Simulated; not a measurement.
Debugging a relaxed scan of one distance of FGeHO, SMILES [OH][Ge][F] (unnamed code's Python interface).

`relaxed_scan_fgeho.py`
```python
# -*- coding: utf-8 -*-
import logging
import sys

import dft
import numpy as np

logging.basicConfig(stream=sys.stdout, format="%(levelname)s %(message)s")
logger = logging.getLogger("dft_job")
logger.setLevel(logging.INFO)

geometry_ang = [
    ("O", (-0.8416, 0.3042, -0.6024)),
    ("Ge", (-0.2435, -0.4608, 0.843)),
    ("F", (1.3531, -1.0348, 0.5039)),
    ("H", (-0.2125, 1.1311, -0.7647)),
]
system = dft.Crystal.molecule()
for symbol, xyz in geometry_ang:
    system = system.atom(symbol, xyz)

model = (
    system.calculation()
    .basis(gaussian="def2-SVP")
    .functional("pbe0", dispersion="d4")
    .kpoints(2, 2, 2)
)
symbols = [site.symbol for site in system.cartesian_sites]
pairs = [(0, 1), (0, 3), (1, 2)]
print("held (A)   E (eV)        ", "  ".join(f"{symbols[i]}{i}-{symbols[j]}{j}" for i, j in pairs))
for length in [1.59, 1.73, 1.87, 2.08, 2.34]:
    report = model.relax(constraints=[dft.DistanceConstraint((1, 2), at=length)], force_tolerance=0.02, max_steps=60).run(threads=1, pin="off").report
    xyz = np.array(report["positions_ang"])
    print(f"{length:6.2f} {report['free_energy_ev']:14.5f}  ", "  ".join(f"{np.linalg.norm(xyz[i] - xyz[j]):.3f}" for i, j in pairs))
```

```console
$ python relaxed_scan_fgeho.py
held (A)   E (eV)         O0-Ge1  O0-H3  Ge1-F2
Traceback (most recent call last):
  File "relaxed_scan_fgeho.py", line 32, in <module>
    report = model.relax(constraints=[dft.DistanceConstraint((1, 2), at=length)], force_tolerance=0.02, max_steps=60).run(threads=1, pin="off").report
             ~~~~~~~~~~~~~~~~~~~~~~~~~~~~~~~~~~~~~~~~~~~~~~~~~~~~~~~~~~~~~~~~~~~~~~~~~~~~~~~~~~~~~~~~~~~~~~~~~~~~~~~~~~~~~~~^^^^^^^^^^^^^^^^^^^^^^
  ...
dft.RefusalError: invalid value for `basis.gaussian`: such a run doesn't read kpoints; remove what it names
```
(Library frames cut from the traceback.)

Find the fault and give the corrected script.

The fault: a molecule in a Gaussian basis takes no k-points. The correction:

```diff
--- before
+++ after
@@ -25,3 +25,2 @@
     .functional("pbe0", dispersion="d4")
-    .kpoints(2, 2, 2)
 )
```

The mended script runs so:

Running `python relaxed_scan_fgeho.py` prints:
```text
held (A)   E (eV)         O0-Ge1  O0-H3  Ge1-F2
DeckWarning: relax.constraints: the input's atoms, or those drawn, lie off the distances that are held; a relaxation that starts there is brought onto them ahead of its first SCF, by positions alone, an atom by 7.01e-2 Å at the most. With the symmetry detection on, the symmetry is detected on the input's atoms as so brought (as typed, where only the drawn atoms reach the distances), and notices that speak of the structure as typed mean those atoms
  1.59   -61276.72479   1.783  0.967  1.590
  1.73   -61277.24381   1.775  0.968  1.730
  1.87   -61277.14977   1.768  0.969  1.870
  2.08   -61276.52816   1.759  0.972  2.080
  2.34   -61275.59795   1.742  0.996  2.340
```
(Warnings from the package without file and line, repeats left out.)

Notes:
- Total energies depend on the basis set; only differences at equal settings carry meaning.
- The energies are electronic: no zero-point or thermal terms, and the basis set is short of its limit.
- Finished in 110 s on 1 thread of Arm Neoverse V1, on a shared host, peak memory 0.2 GiB.
